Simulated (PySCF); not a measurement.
# Ti(OEt)4: NMR shifts and electronic excitations at several levels of theory

Aim: compute the NMR shifts and electronic excitations of Ti(OEt)4 (`CC[O][Ti]([O]CC)([O]CC)[O]CC`) at several levels, and see how far they spread and what each costs.

Computed with PySCF 2.14.0, with density-fitted response routines of our own, on a single molecule in the gas phase. Atoms are numbered from 0 throughout.

## Step 1: Starting geometry

33 atoms, charge 0, multiplicity 1; geometry from: GFN2-xTB. The atoms were then displaced at random by about 0.03 Å, so the start is not that level's minimum.

Bonds of the start (Å): Ti0–O1 1.72, Ti0–O9 1.67, Ti0–O17 1.85, Ti0–O25 1.68, O1–C2 1.37, C2–C3 1.55, C2–H4 1.16, C2–H5 1.11, C3–H6 1.05, C3–H7 1.14, C3–H8 1.06, O9–C10 1.39, C10–C11 1.58, C10–H12 1.13, C10–H13 1.13, C11–H14 1.10, C11–H15 1.11, C11–H16 1.05, O17–C18 1.37, C18–C19 1.59, C18–H20 1.12, C18–H21 1.07, C19–H22 0.99, C19–H23 1.09, C19–H24 1.13, O25–C26 1.50, C26–C27 1.46, C26–H28 1.14, C26–H29 1.02, C27–H30 1.09 and more.

## Step 2: Relaxing the molecule at PBE0-D3(BJ)/def2-SVP

What the job is given:

```
{"job": {"xc": "PBE0", "basis": "def2-SVP", "d3": "d3bj", "grid": 1, "maxiter": 40, "shake": 0.03, "kind": "geom"}, "charge": 0, "multiplicity": 1}
Ti     0.072570    -0.065880     0.014530
O      0.038140     0.061220     1.726050
C      0.696640     1.088960     2.345640
C      0.834990     0.902770     3.879600
H      1.799490     1.080400     1.985250
H      0.282750     2.088180     2.117460
H      1.319320     1.681600     4.387180
H     -0.247060     0.917300     4.229070
H      1.176750    -0.049100     4.192720
O      1.627760     0.089150    -0.566510
C      1.826650     0.195820    -1.943020
C      3.371190     0.226490    -2.257050
H      1.299960    -0.627040    -2.517070
H      1.338700     1.147290    -2.322880
H      3.508790     0.258550    -3.347940
H      3.812900     1.120210    -1.763750
H      3.819780    -0.652220    -1.902280
O     -0.912430     1.359980    -0.634140
C     -2.274470     1.375480    -0.482890
C     -2.904580     2.703640    -1.093450
H     -2.782010     0.522130    -1.009360
H     -2.494150     1.313650     0.564040
H     -3.887000     2.761010    -1.047910
H     -2.391280     3.556830    -0.645550
H     -2.541100     2.674040    -2.157880
O     -0.788600    -1.421320    -0.482150
C     -0.379050    -2.737470     0.114040
C     -1.217950    -3.798010    -0.448070
H      0.703500    -2.903880    -0.217160
H     -0.488400    -2.604580     1.123530
H     -0.955810    -4.782950    -0.049030
H     -2.264540    -3.666120    -0.284310
H     -1.145740    -3.827930    -1.542430
```

Run with:

```sh
> OMP_NUM_THREADS=2 python probes_run.py task.json out
```

One launch serves the whole session: the jobs run in the order shown.

Log:

```text
step   0  E = -1465.92255466  max force = 0.137682
step   1  E = -1465.99391972  max force = 0.023464
step   2  E = -1466.00002502  max force = 0.009469
step   3  E = -1466.00306295  max force = 0.007445
step   4  E = -1466.00496153  max force = 0.010072
step   5  E = -1466.00768786  max force = 0.012524
step   6  E = -1466.00985991  max force = 0.011998
step   7  E = -1466.01146605  max force = 0.007045
step   8  E = -1466.01210360  max force = 0.004418
step   9  E = -1466.01251969  max force = 0.004578
step  10  E = -1466.01286037  max force = 0.003794
step  11  E = -1466.01324121  max force = 0.002951
step  12  E = -1466.01365267  max force = 0.002421
step  13  E = -1466.01407325  max force = 0.001894
step  14  E = -1466.01446361  max force = 0.001581
step  15  E = -1466.01479708  max force = 0.001189
step  16  E = -1466.01501178  max force = 0.001104
step  17  E = -1466.01509728  max force = 0.001115
step  18  E = -1466.01522922  max force = 0.000779
step  19  E = -1466.01524560  max force = 0.000749
step  20  E = -1466.01526232  max force = 0.000912
step  21  E = -1466.01526687  max force = 0.001198
step  22  E = -1466.01528533  max force = 0.001168
step  23  E = -1466.01533772  max force = 0.000887
step  24  E = -1466.01538312  max force = 0.000856
step  25  E = -1466.01540888  max force = 0.000929
step  26  E = -1466.01548668  max force = 0.001371
step  27  E = -1466.01560107  max force = 0.001690
step  28  E = -1466.01579652  max force = 0.001882
step  29  E = -1466.01589385  max force = 0.002066
step  30  E = -1466.01598576  max force = 0.001907
step  31  E = -1466.01608718  max force = 0.002540
step  32  E = -1466.01627836  max force = 0.005325
step  33  E = -1466.01653340  max force = 0.003437
step  34  E = -1466.01694295  max force = 0.002354
step  35  E = -1466.01702996  max force = 0.001506
step  36  E = -1466.01714283  max force = 0.002174
step  37  E = -1466.01733394  max force = 0.003164
step  38  E = -1466.01754739  max force = 0.003223
step  39  E = -1466.01790379  max force = 0.002927
step  40  E = -1466.01806260  max force = 0.001317
optimisation not converged
```

Wall time 28 min (2 threads of Intel Xeon Platinum 8488C, shared host); peak memory 2.7 GiB.

Along the way: (not every step is listed)

```csv
step,energy from step 0 (eV),largest force component (eV/Å)
0,0.0000,7.0799
1,-1.9419,1.2066
2,-2.1081,0.4869
3,-2.1907,0.3828
4,-2.2424,0.5179
5,-2.3166,0.6440
6,-2.3757,0.6170
7,-2.4194,0.3623
8,-2.4368,0.2272
10,-2.4573,0.1951
12,-2.4789,0.1245
14,-2.5010,0.0813
16,-2.5159,0.0568
18,-2.5218,0.0401
20,-2.5227,0.0469
22,-2.5233,0.0601
24,-2.5260,0.0440
26,-2.5288,0.0705
28,-2.5372,0.0968
30,-2.5424,0.0981
32,-2.5504,0.2738
34,-2.5684,0.1210
35,-2.5708,0.0774
36,-2.5739,0.1118
37,-2.5791,0.1627
38,-2.5849,0.1657
39,-2.5946,0.1505
40,-2.5989,0.0677
```

Distances of close pairs at the start and the end, largest changes first:

```csv
bond,before (Å),after (Å),change (Å)
Ti0–C10,2.641,3.136,+0.494
Ti0–C26,2.711,3.108,+0.397
Ti0–C2,2.675,3.054,+0.379
Ti0–C18,2.799,3.070,+0.271
O25–C26,1.502,1.384,-0.118
C19–H22,0.985,1.101,+0.116
Ti0–O9,1.667,1.773,+0.106
Ti0–O25,1.681,1.772,+0.091
```

The final coordinates are the input of the step that follows.

The optimisation stopped before it met its thresholds, so this geometry is not quite a stationary point, and what follows inherits that.

```csv
at the end point,value
point group (found at 0.08 Å tolerance),C1
"rotational constants (GHz, main isotopes)","0.568, 0.505, 0.365"
dipole moment (D),1.45
```

## Step 3: Nuclear shieldings: PBE0/pcSseg-2+pcSseg-1

What the job is given:

```
{"job": {"kind": "nmr", "xc": "PBE0", "basis": {"default": "pcSseg-1", "Ti": "pcSseg-2"}}, "charge": 0, "multiplicity": 1}
Ti     0.107779     0.256073     0.280680
O      0.700747     1.032942     1.773842
C      1.326830     0.905332     3.004685
C      1.289827    -0.515783     3.536886
H      2.378939     1.241019     2.920158
H      0.838422     1.587218     3.726761
H      1.790327    -0.579002     4.515585
H      0.250658    -0.859657     3.654418
H      1.794819    -1.203764     2.841583
O      1.207112     0.528262    -1.083882
C      1.793806     0.854151    -2.294528
C      3.026263     1.714807    -2.102618
H      2.059935    -0.074558    -2.835044
H      1.061565     1.389471    -2.930214
H      3.481962     1.965261    -3.073146
H      2.763705     2.652065    -1.588862
H      3.775356     1.190459    -1.490287
O     -1.499704     0.905902    -0.112355
C     -2.598380     1.023722    -0.949909
C     -2.196620     1.355255    -2.374083
H     -3.181235     0.082258    -0.934244
H     -3.268554     1.809771    -0.553027
H     -3.083606     1.464220    -3.017253
H     -1.627527     2.297117    -2.404624
H     -1.559294     0.560991    -2.793492
O     -0.040454    -1.487441     0.560186
C     -0.613718    -2.743667     0.657850
C     -2.109885    -2.705685     0.407851
H     -0.130377    -3.425331    -0.067942
H     -0.409070    -3.155432     1.664617
H     -2.548905    -3.710742     0.501288
H     -2.605782    -2.037884     1.128645
H     -2.319234    -2.329149    -0.605246
```

Level: GIAO PBE0/pcSseg-1 Ti:pcSseg-2 NMR shielding, non-relativistic, gas phase.

Log:

```text
coarse grid: 119056 points
cycle   1  E = -1466.0330654044  dE =  1.196e+00  |g| = 1.620e+00  |ddm| = 4.909e+00
cycle   2  E = -1460.5599105013  dE =  5.473e+00  |g| = 6.703e+00  |ddm| = 3.095e+00
cycle   3  E = -1466.2786915884  dE = -5.719e+00  |g| = 1.081e+00  |ddm| = 2.152e+00
cycle   4  E = -1466.4768465662  dE = -1.982e-01  |g| = 3.911e-01  |ddm| = 1.130e+00
cycle   5  E = -1466.5052055353  dE = -2.836e-02  |g| = 5.513e-02  |ddm| = 2.219e-01
cycle   6  E = -1466.5057100342  dE = -5.045e-04  |g| = 2.761e-02  |ddm| = 4.861e-02
cycle   7  E = -1466.5058255976  dE = -1.156e-04  |g| = 1.252e-02  |ddm| = 2.214e-02
cycle   8  E = -1466.5058568238  dE = -3.123e-05  |g| = 1.219e-03  |ddm| = 7.864e-03
cycle   9  E = -1466.5058570886  dE = -2.648e-07  |g| = 5.516e-04  |ddm| = 1.095e-03
final grid: 255192 points
cycle  10  E = -1466.5057498401  dE =  2.277e-07  |g| = 1.536e-03  |ddm| = 2.245e-03
cycle  11  E = -1466.5057467403  dE =  3.100e-06  |g| = 4.399e-03  |ddm| = 2.644e-03
cycle  12  E = -1466.5057502759  dE = -3.536e-06  |g| = 1.021e-04  |ddm| = 1.936e-03
cycle  13  E = -1466.5057502778  dE = -1.899e-09  |g| = 3.210e-05  |ddm| = 7.487e-05
cycle  14  E = -1466.5057502780  dE = -1.760e-10  |g| = 1.013e-05  |ddm| = 2.253e-05
converged SCF energy = -1466.5057502780

GIAO shielding tensors (ppm)
atom      isotropic    diamagn.    paramagn.     s11        s22        s33       span
  0 Ti      63.817    1621.544   -1557.727    -27.119     40.766    177.805    204.924
  1 O       18.673     410.361    -391.688   -168.442    -29.949    254.412    422.854
  2 C      111.995     238.627    -126.632     79.781     92.415    163.790     84.009
  3 C      162.040     251.605     -89.565    144.468    162.776    178.876     34.408
  4 H       27.133      29.403      -2.271     22.700     27.671     31.027      8.327
  5 H       27.399      28.512      -1.113     22.893     27.313     31.991      9.098
  6 H       30.279      26.741       3.539     26.849     27.498     36.491      9.642
  7 H       29.893      32.741      -2.848     27.257     28.219     34.203      6.946
  8 H       29.693      33.555      -3.862     27.247     28.131     33.702      6.455
  9 O       53.164     410.767    -357.604    -68.150    -41.600    269.240    337.390
 10 C      110.789     241.621    -130.833     78.538     88.817    165.011     86.472
 11 C      163.047     247.726     -84.679    144.413    161.780    182.949     38.536
 12 H       27.152      31.109      -3.957     23.067     27.744     30.646      7.579
 13 H       26.948      31.767      -4.818     22.359     28.902     29.584      7.224
 14 H       30.470      25.882       4.588     26.891     27.599     36.920     10.029
 15 H       29.873      30.654      -0.781     27.077     28.391     34.151      7.073
 16 H       29.930      30.215      -0.285     26.951     28.218     34.620      7.669
 17 O       20.891     410.076    -389.185   -192.197     -8.503    263.372    455.569
 18 C      110.811     241.480    -130.669     79.044     89.351    164.037     84.993
 19 C      160.865     251.521     -90.656    140.691    161.773    180.132     39.441
 20 H       26.928      31.563      -4.635     22.886     28.366     29.533      6.647
 21 H       27.482      29.126      -1.644     23.089     27.193     32.165      9.076
 22 H       30.219      27.391       2.828     26.696     27.403     36.558      9.862
 23 H       29.760      31.880      -2.119     27.256     27.874     34.151      6.896
 24 H       29.826      34.299      -4.473     27.595     28.275     33.609      6.014
 25 O       34.153     410.742    -376.589    -99.455    -59.608    261.521    360.976
 26 C      110.562     240.991    -130.428     76.126     90.484    165.077     88.952
 27 C      160.653     251.773     -91.120    140.166    161.531    180.261     40.095
 28 H       27.158      30.508      -3.350     22.973     27.257     31.245      8.272
 29 H       27.283      29.887      -2.605     22.769     28.153     30.927      8.158
 30 H       30.218      27.336       2.882     26.678     27.311     36.665      9.987
 31 H       29.681      32.682      -3.001     27.655     27.947     33.441      5.785
 32 H       29.927      33.582      -3.655     27.458     27.969     34.355      6.897
```

Wall time 2.7 min (2 threads of Intel Xeon Platinum 8488C, shared host); peak memory 3.1 GiB.

The references, computed at this level on geometries of the same kind, shield at (ppm): 1H TMS 31.27, 13C TMS 184.4, 17O H2O 334.6, 49Ti TiCl4 -940. Their shielding less the atom's gives the shift. The references are single molecules in the gas phase, so shifts against H2O, NH3, PH3, H3PO4 or CFCl3 are not on the usual liquid scales and can be off by tens of ppm. Atoms listed in one row are averaged.

```csv
atoms,environment,σ (ppm),δ (ppm)
"C2, C10, C18, C26","carbon bonded to C, O, 2 H",111.0,73.4
"C3, C11, C19, C27","carbon bonded to C, 3 H",161.7,22.8
"H4, H5, H12, H13, H20 and 3 more","hydrogen on a carbon bonded to C, O",27.19,4.08
"H6, H7, H8, H14, H15 and 7 more",hydrogen on a carbon bonded to C,29.98,1.29
Ti0,Ti bonded to 4 O,64,-1004
"O1, O9, O17, O25","oxygen bonded to C, Ti",31.7,302.8
```

Charges from the same density, by scheme (e):

```csv
atoms,Mulliken,IAO,Hirshfeld,ESP fit
Ti0,1.42,1.42,0.64,1.42
"O1, O9, O17, O25",-0.65,-0.58,-0.26,-0.65
"C2, C10, C18, C26",0.07,-0.03,0.01,0.43
"C3, C11, C19, C27",-0.35,-0.42,-0.12,-0.38
```

Mayer bond orders: Ti0–O1 0.98, Ti0–O9 0.96, Ti0–O17 0.98, Ti0–O25 0.97, O1–C2 0.91, C2–C3 1.06, O9–C10 0.91, C10–C11 1.06, O17–C18 0.92, C18–C19 1.06, O25–C26 0.91, C26–C27 1.06.

With diffuse functions Mulliken charges and Mayer bond orders lose their meaning; the other schemes are steadier.

Orbitals, density, ELF and potential are computed afterwards from the orbital file.

Frontier orbitals at PBE0/pcSseg-2+pcSseg-1, with the share of their density that lies nearest to each atom:

```csv
orbital,energy (eV),lies on
HOMO,-7.33,O1 34 %; O9 18 %; O17 10 %
LUMO,-0.34,Ti0 72 %
```

ELF in a plane through or near 9 of the atoms.

Ten even steps from '0' (0.00) to '9' (1.00):
```
0000000000000000000000000000
0000000000000000000000000000
0000000000000000010000000000
0000000000000003899300000000
0000001686100004999601650000
0000002797100000698416993000
0000000010000367622856982000
0000000000000485374755310000
0000000000000048850189710000
0000000000011011430099930000
0000006840067520000046200000
0000059993065484000000000000
0000028966658773000000000000
0000004735924200001000000000
0000079994399950024200000000
0000079991089970001000000000
0000004620026400000000000000
0000000000000000000000000000
0000000000000000000000000000
0000000000000000000000000000
```
The map spans 13.5 Å across and 12.2 Å up, centred on the molecule. Atoms in the plane (x, y in Å): O1 (1.0, 1.4), C2 (2.1, 2.3), H4 (1.9, 3.3), O17 (-0.5, -1.0), C18 (-1.2, -2.2), C19 (-2.6, -2.1), H20 (-0.7, -3.1), H22 (-3.2, -3.0), H23 (-3.1, -1.2).

On the surface of density 0.002 e/bohr³ the electrostatic potential runs from -1.37 V near O1 to 0.62 V near H30.

## Step 4: TDDFT and polarisability: wB97X-D/def2-SVPD

Same as in step 3 but for these lines:

```diff
@@ -1,2 +1,2 @@
-{"job": {"kind": "nmr", "xc": "PBE0", "basis": {"default": "pcSseg-1", "Ti": "pcSseg-2"}}, "charge": 0, "multiplicity": 1}
+{"job": {"kind": "uv", "xc": "wB97X-D", "basis": "def2-SVPD", "ip": false, "nstates": 15}, "charge": 0, "multiplicity": 1}
 Ti     0.107779     0.256073     0.280680
```

Level: TDDFT wB97X-D/def2-SVPD, vertical, gas phase, core orbitals frozen in the response.

Log:

```text
coarse grid: 119056 points
cycle   1  E = -1466.2417007528  dE =  1.381e+00  |g| = 1.564e+00  |ddm| = 8.965e+00
cycle   2  E = -1464.1726693431  dE =  2.069e+00  |g| = 4.063e+00  |ddm| = 7.651e+00
cycle   3  E = -1466.6605936276  dE = -2.488e+00  |g| = 5.955e-01  |ddm| = 5.592e+00
cycle   4  E = -1466.7272994861  dE = -6.671e-02  |g| = 1.903e-01  |ddm| = 1.782e+00
cycle   5  E = -1466.7351794014  dE = -7.880e-03  |g| = 2.353e-02  |ddm| = 4.622e-01
cycle   6  E = -1466.7352955739  dE = -1.162e-04  |g| = 1.098e-02  |ddm| = 8.051e-02
cycle   7  E = -1466.7353174619  dE = -2.189e-05  |g| = 5.538e-03  |ddm| = 2.140e-02
cycle   8  E = -1466.7353236284  dE = -6.166e-06  |g| = 6.966e-04  |ddm| = 7.670e-03
final grid: 255192 points
cycle   9  E = -1466.7348314128  dE = -3.287e-06  |g| = 7.186e-04  |ddm| = 3.636e-02
cycle  10  E = -1466.7348314483  dE = -3.554e-08  |g| = 7.736e-04  |ddm| = 3.981e-03
cycle  11  E = -1466.7348315575  dE = -1.092e-07  |g| = 1.777e-04  |ddm| = 1.129e-03
cycle  12  E = -1466.7348315658  dE = -8.232e-09  |g| = 6.454e-05  |ddm| = 4.520e-04
cycle  13  E = -1466.7348315668  dE = -1.004e-09  |g| = 3.670e-05  |ddm| = 1.627e-04
cycle  14  E = -1466.7348315671  dE = -3.333e-10  |g| = 1.158e-05  |ddm| = 9.355e-05
converged SCF energy = -1466.7348315671

Static polarisability (au): isotropic 157.790, principal 137.086 164.131 172.154

Singlet excitations
state   eV       nm        f      main configurations
  1   5.4637    226.9   0.00133   H->L 0.49, H->L+1 0.32, H-2->L 0.10
  2   5.5431    223.7   0.00072   H-2->L 0.42, H->L+1 0.40
  3   5.5888    221.8   0.00035   H-1->L+1 0.67, H-1->L 0.13, H-2->L+1 0.13
  4   5.7228    216.6   0.02907   H->L 0.30, H-1->L 0.25, H-2->L 0.16
  5   5.8027    213.7   0.03242   H-1->L 0.41, H-2->L 0.23, H-1->L+1 0.10
  6   5.8367    212.4   0.01717   H-2->L+1 0.70, H-1->L+1 0.12
  7   6.0764    204.0   0.00207   H->L+3 0.40, H->L+2 0.29
  8   6.1738    200.8   0.00580   H-1->L+3 0.26, H-1->L+2 0.23, H-4->L 0.13
  9   6.1861    200.4   0.00107   H-3->L 0.60, H-3->L+1 0.08
 10   6.2073    199.7   0.00404   H-2->L+3 0.21, H-4->L 0.16, H-3->L 0.14
 11   6.3633    194.8   0.00414   H-4->L 0.24, H-3->L+1 0.13, H-2->L+3 0.10
 12   6.3967    193.8   0.00170   H->L+4 0.19, H-1->L+4 0.14, H-2->L+4 0.09
 13   6.4572    192.0   0.01041   H-3->L+1 0.29, H->L+4 0.14, H-1->L+4 0.11
 14   6.4635    191.8   0.00914   H-1->L+4 0.30, H-2->L+4 0.10, H-5->L+1 0.10
 15   6.5262    190.0   0.02060   H-4->L+1 0.25, H->L+5 0.11, H->L+8 0.10

Triplet excitations (Tamm-Dancoff, eV): 5.2404 5.2883 5.3445 5.3793
```

It took 5.1 min on 2 threads of Intel Xeon Platinum 8488C, shared host; peak memory 4.1 GiB.

The orbitals next to the gap, with their largest atomic shares:

```csv
orbital,eV,atoms
HOMO−3,-10.10,"O25 25 %, O17 16 %, O9 11 %"
HOMO−2,-9.44,"O1 26 %, O17 19 %, O25 12 %"
HOMO−1,-9.40,"O9 23 %, O25 17 %, O17 16 %"
HOMO,-9.28,"O1 31 %, O9 19 %, O17 8 %"
LUMO,1.29,"Ti0 74 %, O25 5 %, O9 5 %"
LUMO+1,1.33,"Ti0 73 %, O17 7 %, O25 6 %"
LUMO+2,1.71,Ti0 52 %
```

With each of the 15 states as a Gaussian band of 0.4 eV half-width at 1/e, the curve within the window shown has maxima at 213 nm (ε 3,500) L/(mol cm). Beyond the last state computed it falls off for lack of states. The curve at chosen wavelengths:

```csv
nm,ε (L/mol/cm)
182,925
185,1407
188,1867
191,2219
194,2440
197,2580
200,2723
202,2850
205,3089
208,3339
211,3514
214,3535
217,3365
220,3020
223,2556
226,2046
229,1554
232,1124
235,778
237,595
240,385
243,241
246,147
249,87
252,50
255,28
```

Leading natural transition orbitals of singlet state 5: the hole lies on O1 31 %; O17 23 %; O25 13 %; the particle on Ti0 74 %.

Leading natural transition orbitals of singlet state 1: the hole lies on O1 41 %; O9 26 %; O17, O25 about 6 % each; the particle on Ti0 74 %.

Ground-state properties from the same run:

```csv
property,computed
dipole moment (D),1.42
polarisability (Å³),23.38
HOMO–LUMO gap (eV),10.57
−ε(HOMO) (eV),9.28
```

(Continued in part 2 of 2.)
